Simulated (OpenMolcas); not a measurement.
# GaH3O (SMILES [OH][GaH2]): a chain of runs

Wanted: a single-point energy (HF/ANO-R0), then the excited states (CASSCF(6,6)/ANO-R2), then energy and gradient (CASSCF(6,6)/ANO-R2), then the vertical excitations (CASSCF(6,6)/ANO-R2), then the excited states (MC-PDFT[tBLYP](6,6)/ANO-R2) of GaH3O. 

Program for the calculation: OpenMolcas 26.06.

1 further run of the same task is left out (it didn't finish).

## 1. Starting point

The species is GaH3O (5 atoms), meant as a singlet with charge 0. As SMILES, `[OH][GaH2]`. Geometry: a GFN2-xTB relaxation, a rough one for these elements and not checked as a minimum.

Bond lengths: O1–Ga2 1.690 Å, O1–H3 0.951 Å, Ga2–H4 1.546 Å, Ga2–H5 1.536 Å. Angles: O1–Ga2–H4 121.7°, O1–Ga2–H5 112.1°, Ga2–O1–H3 161.3°, H4–Ga2–H5 126.2°.

## 2. The energy at HF/ANO-R0 (sfX2C) (run 1)

Contents of step1.inp:

```
* GaH3O Hartree-Fock

&gateway
 basisset
 O.ANO-R0....
 O1 0.551250 -0.752210 0.605860 angstrom
 End of Basis
 basisset
 Ga.ANO-R0....
 Ga2 -0.244590 0.431250 -0.300020 angstrom
 End of Basis
 basisset
 H.ANO-R0....
 H3 0.754590 -1.582440 1.022810 angstrom
 H4 -1.578200 0.138450 -1.025750 angstrom
 H5 0.516950 1.764960 -0.302900 angstrom
 End of Basis
 finite
 rx2c

&seward

&scf
 prorbitals = 1 1
```

Command:

```sh
$ export MOLCAS_MEM=1860
$ pymolcas step1.inp > step1.log
```

The program printed:

```text
--- Start Module: gateway ---
[...]
--- Stop Module: gateway /rc=_RC_ALL_IS_WELL_ ---
--- Start Module: seward ---
[...]
      Basis functions           26
--- Stop Module: seward /rc=_RC_ALL_IS_WELL_ ---
[...]
--- Start Module: scf ---
[...]
       Convergence after  11 Iterations
[...]
::    Total SCF energy                              -2018.4873996896
[...]
      Total spin, S                                     0.0000000000
[...]
      Total electronic charge=   42.000000
      Total            charge=   -0.000000
[...]
      Dipole Moment (debye):
      Origin of the operator (angstrom)=   -0.0950    0.2049   -0.1285
                   X=  1.2379E+00               Y= -3.2557E+00               Z=  1.9277E+00           Total=  3.9809E+00
      Quadrupole Moment (debye*angstrom):
[...]
--- Stop Module: scf /rc=_RC_ALL_IS_WELL_ ---
[...]
```

Wall time 2.8 s (1 thread of Arm Neoverse V1, shared host); peak memory 0.41 GiB.

## 3. The excited states at CASSCF(6,6)/ANO-R2 (sfX2C, RICD fitting, 4 states averaged) (run 2)

Contents of step2.input:

```
&GATEWAY
  BasisSet
  O.ANO-R0....
  O1 0.551250 -0.752210 0.605860 angstrom
  End of Basis
  BasisSet
  Ga.ANO-R0....
  Ga2 -0.244590 0.431250 -0.300020 angstrom
  End of Basis
  BasisSet
  H.ANO-R0....
  H3 0.754590 -1.582440 1.022810 angstrom
  H4 -1.578200 0.138450 -1.025750 angstrom
  H5 0.516950 1.764960 -0.302900 angstrom
  End of Basis
  Finite
  RX2C

&SEWARD

&RASSCF
  FileOrb = $CurrDir/step1.ScfOrb
  Alter = 2
  1 17 20
  1 22 25
  Spin = 1
  Nactel = 6 0 0
  Inactive = 18
  Ras2 = 6
  CIRoot = 4 4 1
  OrbListing = Nothing
>>> COPY $Project.RunFile RUNFIL1
>>> COPY $Project.RasOrb INPORB

&GATEWAY
  BasisSet
  O.ANO-R2....
  O1 0.551250 -0.752210 0.605860 angstrom
  End of Basis
  BasisSet
  Ga.ANO-R2....
  Ga2 -0.244590 0.431250 -0.300020 angstrom
  End of Basis
  BasisSet
  H.ANO-R2....
  H3 0.754590 -1.582440 1.022810 angstrom
  H4 -1.578200 0.138450 -1.025750 angstrom
  H5 0.516950 1.764960 -0.302900 angstrom
  End of Basis
  RICD
  Finite
  RX2C

&SEWARD
>>> COPY $Project.RunFile RUNFIL2

&EXPBAS

&RASSCF
  FileOrb = $Project.ExpOrb
  Spin = 1
  Nactel = 6 0 0
  Inactive = 18
  Ras2 = 6
  CIRoot = 4 4 1
  OrbListing = Nothing
  OrbAppear = Compact
```

Command:

```sh
$ export MOLCAS_MEM=1860
$ pymolcas step2.input > step2.log
```

The program printed:

```text
[...]
      Basis functions           26
[...]
      Number of active orbitals                  6
[...]
      Spin quantum number                      0.0
[...]
      Active orbitals                            6
[...]
      Number of CSFs                           175
[...]
      Number of root(s) required                 4
[...]
      Convergence after 67 iterations
[...]
      Natural orbitals and occupation numbers for root  1
      sym 1:   1.909318   1.983680   1.974158   0.026344   0.015453   0.091047
      Natural orbitals and occupation numbers for root  2
      sym 1:   1.997507   1.975893   1.002969   0.021273   0.000967   1.001392
      Natural orbitals and occupation numbers for root  3
      sym 1:   1.641948   1.981767   1.500730   0.012740   0.500098   0.362717
[...]
::    RASSCF root number  1 Total energy:  -2018.51540485
::    RASSCF root number  2 Total energy:  -2018.37375297
[...]
      Basis functions          146
[...]
      Convergence after 24 iterations
[...]
      Natural orbitals and occupation numbers for root  1
      sym 1:   1.976379   1.977339   1.997345   0.022905   0.002134   0.023897
      Natural orbitals and occupation numbers for root  2
      sym 1:   1.996930   1.968163   1.003986   0.028878   0.000787   1.001256
      Natural orbitals and occupation numbers for root  3
      sym 1:   1.959709   1.973815   1.040398   0.021947   0.961634   0.042495
      Natural orbitals and occupation numbers for root  4
      sym 1:   1.004004   1.974532   1.998136   0.021431   0.994529   0.007367
[...]
::    RASSCF root number  1 Total energy:  -2018.93325557
::    RASSCF root number  2 Total energy:  -2018.74355765
::    RASSCF root number  3 Total energy:  -2018.72255482
::    RASSCF root number  4 Total energy:  -2018.71046856
[...]
      Total electronic charge=   42.000000
      Total            charge=   -0.000000
[...]
```

Run time: 59 s. Hardware: 1 thread of Arm Neoverse V1, shared host; peak memory 0.41 GiB.

The roots found:

| excited state | energy (eV) |
| --- | --- |
| 1 | 5.162 |
| 2 | 5.733 |
| 3 | 6.062 |

## 4. Energy and gradient at CASSCF(6,6)/ANO-R2 (sfX2C, RICD fitting, root 4, 4 states averaged) (run 3)

Contents of step3.inp:

```
&gateway
  basisset
  O.ANO-R2....
  O1 0.551250 -0.752210 0.605860 angstrom
  End of Basis
  basisset
  Ga.ANO-R2....
  Ga2 -0.244590 0.431250 -0.300020 angstrom
  End of Basis
  basisset
  H.ANO-R2....
  H3 0.754590 -1.582440 1.022810 angstrom
  H4 -1.578200 0.138450 -1.025750 angstrom
  H5 0.516950 1.764960 -0.302900 angstrom
  End of Basis
  ricd
  finite
  rx2c

&seward

&rasscf
  fileorb=$CurrDir/step2.RasOrb
  spin=1
  nactel=6 0 0
  inactive=18
  ras2=6
  ciroot=4 4 1
  rlxroot=4
  orblisting=Nothing
  orbappear=Compact

&alaska
```

Command:

```sh
$ export MOLCAS_MEM=1860
$ pymolcas step3.inp > step3.log
```

The program printed:

```text
--- Start Module: gateway ---
[...]
      Basis functions          146
[...]
      Number of active orbitals                  6
[...]
      Spin quantum number                      0.0
[...]
      Active orbitals                            6
[...]
      Number of CSFs                           175
[...]
      Number of root(s) required                 4
[...]
      Convergence after  4 iterations
[...]
      printout of CI-coefficients larger than  0.05 for root  1
      energy=   -2018.933256
      conf/sym  111111     Coeff  Weight
             1  222000  -0.95633 0.91457
            10  u2200d   0.25184 0.06343
            29  202200   0.08804 0.00775
            46  022002   0.07074 0.00500
[...]
      Natural orbitals and occupation numbers for root  1
      sym 1:   1.976379   1.977338   1.997345   0.022906   0.002134   0.023897
      Natural orbitals and occupation numbers for root  2
      sym 1:   1.996930   1.968163   1.003986   0.028878   0.000787   1.001256
      Natural orbitals and occupation numbers for root  3
      sym 1:   1.959704   1.973815   1.040402   0.021948   0.961630   0.042501
      Natural orbitals and occupation numbers for root  4
      sym 1:   1.004004   1.974531   1.998136   0.021432   0.994528   0.007369
      ************************************************************************************************************************
      *                                                    Final results                                                     *
[...]
::    RASSCF root number  1 Total energy:  -2018.93325606
::    RASSCF root number  2 Total energy:  -2018.74355800
::    RASSCF root number  3 Total energy:  -2018.72255417
::    RASSCF root number  4 Total energy:  -2018.71046839
[...]
      Total electronic charge=   42.000000
      Total            charge=   -0.000000
[...]
```

Wall time 55 s (1 thread of Arm Neoverse V1, shared host); peak memory 0.49 GiB.

The roots found:

| excited state | energy (eV) |
| --- | --- |
| 1 | 5.162 |
| 2 | 5.733 |
| 3 | 6.062 |

## 5. The vertical excitations at CASSCF(6,6)/ANO-R2 (sfX2C, RICD fitting, 4 states averaged) (run 4)

Contents of step4.inp:

```
* GaH3O CASSCF

&GATEWAY
 BasisSet
 O.ANO-R2....
 O1 0.551250 -0.752210 0.605860 angstrom
 End of Basis
 BasisSet
 Ga.ANO-R2....
 Ga2 -0.244590 0.431250 -0.300020 angstrom
 End of Basis
 BasisSet
 H.ANO-R2....
 H3 0.754590 -1.582440 1.022810 angstrom
 H4 -1.578200 0.138450 -1.025750 angstrom
 H5 0.516950 1.764960 -0.302900 angstrom
 End of Basis
 RICD
 Finite
 RX2C

&SEWARD

&RASSCF
 FileOrb=$CurrDir/step2.RasOrb
 Spin=1
 Nactel=6 0 0
 Inactive=18
 Ras2=6
 CIRoot=4 4 1
 OrbListing=Nothing
 OrbAppear=Compact

&RASSI
 NrOfJobIphs=1 all
```

Command:

```sh
$ export MOLCAS_MEM=1860
$ pymolcas step4.inp > step4.log
```

The program printed:

```text
--- Start Module: gateway ---
[...]
      Basis functions          146
[...]
      Number of active orbitals                  6
[...]
      Spin quantum number                      0.0
[...]
      Active orbitals                            6
[...]
      Number of CSFs                           175
[...]
      Number of root(s) required                 4
[...]
      Convergence after  4 iterations
[...]
      Natural orbitals and occupation numbers for root  1
      sym 1:   1.976379   1.977338   1.997345   0.022906   0.002134   0.023897
      Natural orbitals and occupation numbers for root  2
      sym 1:   1.996930   1.968163   1.003986   0.028878   0.000787   1.001256
      Natural orbitals and occupation numbers for root  3
      sym 1:   1.959704   1.973815   1.040402   0.021948   0.961630   0.042501
      Natural orbitals and occupation numbers for root  4
      sym 1:   1.004004   1.974531   1.998136   0.021432   0.994528   0.007369
      ************************************************************************************************************************
      *                                                    Final results                                                     *
[...]
::    RASSCF root number  1 Total energy:  -2018.93325606
::    RASSCF root number  2 Total energy:  -2018.74355800
[...]
      Dipole Moment (debye):
      Origin of the operator (angstrom)=   -0.0950    0.2049   -0.1285
                   X= -1.0475E+00               Y=  3.6154E+00               Z= -1.9231E+00           Total=  4.2269E+00
      Quadrupole Moment (debye*angstrom):
[...]
::    RASSI State    1     Total energy:   -2018.93325605707696
::    RASSI State    2     Total energy:   -2018.74355799505042
::    RASSI State    3     Total energy:   -2018.72255416971552
::    RASSI State    4     Total energy:   -2018.71046838898837
[...]
```

Wall time 28 s (1 thread of Arm Neoverse V1, shared host); peak memory 0.18 GiB.

The roots found:

| excited state | energy (eV) | strength |
| --- | --- | --- |
| 1 | 5.162 | 0.0018 |
| 2 | 5.733 | 0.0373 |
| 3 | 6.062 | 0.0886 |

## 6. The excited states at MC-PDFT[tBLYP](6,6)/ANO-R2 (sfX2C, RICD fitting, hybrid share 0.25, 4 states averaged) (run 5)

Contents of step5.inp:

```
&gateway
  basisset
  O.ANO-R2....
  O1 0.551250 -0.752210 0.605860 angstrom
  End of Basis
  basisset
  Ga.ANO-R2....
  Ga2 -0.244590 0.431250 -0.300020 angstrom
  End of Basis
  basisset
  H.ANO-R2....
  H3 0.754590 -1.582440 1.022810 angstrom
  H4 -1.578200 0.138450 -1.025750 angstrom
  H5 0.516950 1.764960 -0.302900 angstrom
  End of Basis
  ricd
  finite
  rx2c

&seward

&rasscf
  fileorb=$CurrDir/step2.RasOrb
  spin=1
  nactel=6 0 0
  inactive=18
  ras2=6
  ciroot=4 4 1
  orblisting=Nothing
  orbappear=Compact

&mcpdft
  ksdft=T:BLYP
  lambda=0.25
```

Command:

```sh
$ export MOLCAS_MEM=1860
$ pymolcas step5.inp > step5.log
```

The program printed:

```text
[...]
      Basis functions          146
[...]
      Number of active orbitals                  6
[...]
      Spin quantum number                      0.0
[...]
      Active orbitals                            6
[...]
      Number of CSFs                           175
[...]
      Number of root(s) required                 4
[...]
      Convergence after  4 iterations
[...]
      printout of CI-coefficients larger than  0.05 for root  1
      energy=   -2018.933256
      conf/sym  111111     Coeff  Weight
             1  222000  -0.95633 0.91457
            10  u2200d   0.25184 0.06343
            29  202200   0.08804 0.00775
            46  022002   0.07074 0.00500
[...]
      Natural orbitals and occupation numbers for root  1
      sym 1:   1.976379   1.977338   1.997345   0.022906   0.002134   0.023897
      Natural orbitals and occupation numbers for root  2
      sym 1:   1.996930   1.968163   1.003986   0.028878   0.000787   1.001256
      Natural orbitals and occupation numbers for root  3
      sym 1:   1.959704   1.973815   1.040402   0.021948   0.961630   0.042501
      Natural orbitals and occupation numbers for root  4
      sym 1:   1.004004   1.974531   1.998136   0.021432   0.994528   0.007369
      ************************************************************************************************************************
      *                                                    Final results                                                     *
[...]
::    RASSCF root number  1 Total energy:  -2018.93325606
::    RASSCF root number  2 Total energy:  -2018.74355800
[...]
::    MCPDFT root number  1 Total energy:  -2020.52606774
::    MCPDFT root number  2 Total energy:  -2020.31770038
::    MCPDFT root number  3 Total energy:  -2020.29377391
::    MCPDFT root number  4 Total energy:  -2020.27132726
[...]
```

Run time: 38 s. Hardware: 1 thread of Arm Neoverse V1, shared host; peak memory 0.18 GiB.

The roots found:

| excited state | energy (eV) |
| --- | --- |
| 1 | 5.670 |
| 2 | 6.321 |
| 3 | 6.932 |

## 7. Summary of results

| quantity | value |
| --- | --- |
| run 1, HF/ANO-R0: total energy | -2018.48740 Eh |
| run 1, HF/ANO-R0: dipole moment | 3.98 D |
| run 1, HF/ANO-R0: HOMO energy | -11.47 eV |
| run 1, HF/ANO-R0: LUMO energy | 0.83 eV |
| run 1, HF/ANO-R0: HOMO–LUMO gap | 12.31 eV |
| run 2, CASSCF(6,6)/ANO-R2: energy of the lowest of 4 roots | -2018.93326 Eh |
| run 2, CASSCF(6,6)/ANO-R2: dipole moment (CASSCF density) | 1.31 D |
| run 2, CASSCF(6,6)/ANO-R2: lowest excitation energy within this active space | 5.16 eV |
| run 3, CASSCF(6,6)/ANO-R2: energy of root 4 | -2018.71047 Eh |
| run 3, CASSCF(6,6)/ANO-R2: largest force on an atom | 6.857 eV/Å |
| run 5, MC-PDFT[tBLYP](6,6)/ANO-R2: energy of the lowest of 4 roots | -2020.52607 Eh |
| run 5, MC-PDFT[tBLYP](6,6)/ANO-R2: dipole moment (CASSCF density) | 1.31 D |
| run 5, MC-PDFT[tBLYP](6,6)/ANO-R2: lowest excitation energy within this active space | 5.67 eV |

**Reading.** Mulliken charges (run 1, HF/ANO-R0) run from -0.57 on O1 to +0.85 on Ga2. The orbitals (run 2, CASSCF(6,6)/ANO-R2) are averaged over several states, so each root lies above its own optimum (it can stand above Hartree-Fock), and forces and dipoles share that bias. The orbitals (run 3, CASSCF(6,6)/ANO-R2) are averaged over several states, so each root lies above its own optimum (it can stand above Hartree-Fock), and forces and dipoles share that bias. The orbitals (run 4, CASSCF(6,6)/ANO-R2) are averaged over several states, so each root lies above its own optimum (it can stand above Hartree-Fock), and forces and dipoles share that bias. The brightest of the 3 transitions from the ground state lies at 6.06 eV (205 nm, f = 0.089); the lowest, at 5.16 eV, has f = 0.002.
